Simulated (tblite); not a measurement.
# TaSeCl3 (SMILES [Cl][Ta]([Cl])([Cl])=[Se]): IPEA1-xTB (ddCOSMO ε = 37.5, electronic temperature 1000 K)

Aim: the energy change on altering one bond length of TaSeCl3 at IPEA1-xTB (ddCOSMO ε = 37.5, electronic temperature 1000 K), from 2 runs. 

The results are computed with tblite 0.8.0.

2 further runs of the same task are left out: 2 set aside as unsound or not needed.

**1. Starting point**

The species is TaSeCl3 (5 atoms), meant as a singlet with charge 0. SMILES: `[Cl][Ta]([Cl])([Cl])=[Se]`. The shape comes from GFN2-xTB, which is rough for such elements, and wasn't checked as a minimum.

Bond lengths: Ta1–Se2 2.279 Å, Ta1–Cl3 2.196 Å, Ta1–Cl4 2.196 Å, Ta1–Cl5 2.196 Å. Angles: Se2–Ta1–Cl3 113.6°, Se2–Ta1–Cl4 113.5°, Se2–Ta1–Cl5 113.5°, Cl3–Ta1–Cl4 105.1°, Cl3–Ta1–Cl5 105.1°, Cl4–Ta1–Cl5 105.1°.

**2. The energy at IPEA1-xTB (ddCOSMO ε = 37.5, electronic temperature 1000 K)**

Input file script.py:

```python
# IPEA1-xTB single point with ASE
import json
import numpy as np
from ase.io.zmatrix import parse_zmatrix
from tblite.ase import TBLite
from ase.units import Debye

molecule = parse_zmatrix("""
Ta
Se 1 2.279211
Cl 1 2.196171 2 113.56084
Cl 1 2.196141 3 105.09055 2 124.68129
Cl 1 2.196154 4 105.10204 3 -110.63651
""")
start = molecule.get_positions()

molecule.calc = TBLite(
    method="IPEA1-xTB",
    guess="eeqbc",
    electronic_temperature=1000,
    solvation=("ddX", 37.5, "cosmo"),
    verbosity=0,
)
print(f"Energy: {molecule.get_potential_energy():.6f} eV")
print(f"Dipole: {np.linalg.norm(molecule.get_dipole_moment()) / Debye:.4f} D")
print("Charges:", np.round(molecule.get_charges(), 4))
json.dump(dict(energy=molecule.get_potential_energy(), forces=molecule.get_forces().tolist(), dipole=molecule.get_dipole_moment().tolist(), charges=molecule.get_charges().tolist(),
               symbols=molecule.get_chemical_symbols(), start=start.tolist(), final=molecule.positions.tolist()), open("results.json", "w"))
```

On the command line:

```
$ python script.py
```

Output:

```text
Energy: -520.749152 eV
Dipole: 3.6798 D
Charges: [ 0.4207 -0.2047 -0.0721 -0.0719 -0.0719]
```

It took 1 s on 1 thread of Arm Neoverse N1, shared host.

**3. The distorted shape at the same level**

Input file run.py:

```python
import json
import numpy as np
from ase.io.zmatrix import parse_zmatrix
from tblite.ase import TBLite
from ase.units import Debye

atoms = parse_zmatrix("""
Ta
Se 1 2.279211
Cl 1 2.635 2 113.56084
Cl 1 2.196141 2 113.54842 3 -119.9916
Cl 1 2.196154 4 105.10204 2 124.67438
""")
start = atoms.get_positions()

atoms.calc = TBLite(
    method="IPEA1-xTB",
    guess="eeqbc",
    electronic_temperature=1000,
    solvation=("ddX", 37.5, "cosmo"),
    verbosity=0,
)
print(f"E: {atoms.get_potential_energy():.6f} eV")
print(f"Dipole: {np.linalg.norm(atoms.get_dipole_moment()) / Debye:.4f} D")
for a, q in zip(atoms, atoms.get_charges()):
    print(f"{a.symbol}{a.index + 1} {q:+.4f}")
json.dump(dict(energy=atoms.get_potential_energy(), forces=atoms.get_forces().tolist(), dipole=atoms.get_dipole_moment().tolist(), charges=atoms.get_charges().tolist(),
               symbols=atoms.get_chemical_symbols(), start=start.tolist(), final=atoms.positions.tolist()), open("results.json", "w"))
```

On the command line:

```
$ python run.py
```

Output:

```text
E: -519.779556 eV
Dipole: 3.2989 D
Ta1 +0.4728
Se2 -0.0982
Cl3 -0.3242
Cl4 -0.0252
Cl5 -0.0252
```

Run time: 0.99 s. Hardware: 1 thread of Arm Neoverse N1, shared host.

**4. What came out**

At IPEA1-xTB (ddCOSMO ε = 37.5, electronic temperature 1000 K):

```
                                                           quantity         value
                                          first shape: total energy  -19.13718 Eh
                                         first shape: dipole moment        3.68 D
                              first shape: largest force on an atom    1.047 eV/Å
                                      distorted shape: total energy  -19.10155 Eh
                                     distorted shape: dipole moment        3.30 D
                          distorted shape: largest force on an atom    2.979 eV/Å
energy change with the Ta1–Cl3 bond stretched from 2.196 to 2.635 Å      0.970 eV
```

With the Ta1–Cl3 bond stretched from 2.196 to 2.635 Å the energy rises by 0.97 eV (22.4 kcal/mol). The first shape isn't relaxed at this level, so the change isn't measured from a minimum. The largest force (first shape) is 1.05 eV/Å: the shape isn't a stationary point for this species at this level. Mulliken charges (first shape) run from -0.20 on Se2 to +0.42 on Ta1. Mulliken charges (distorted shape) run from -0.32 on Cl3 to +0.47 on Ta1.
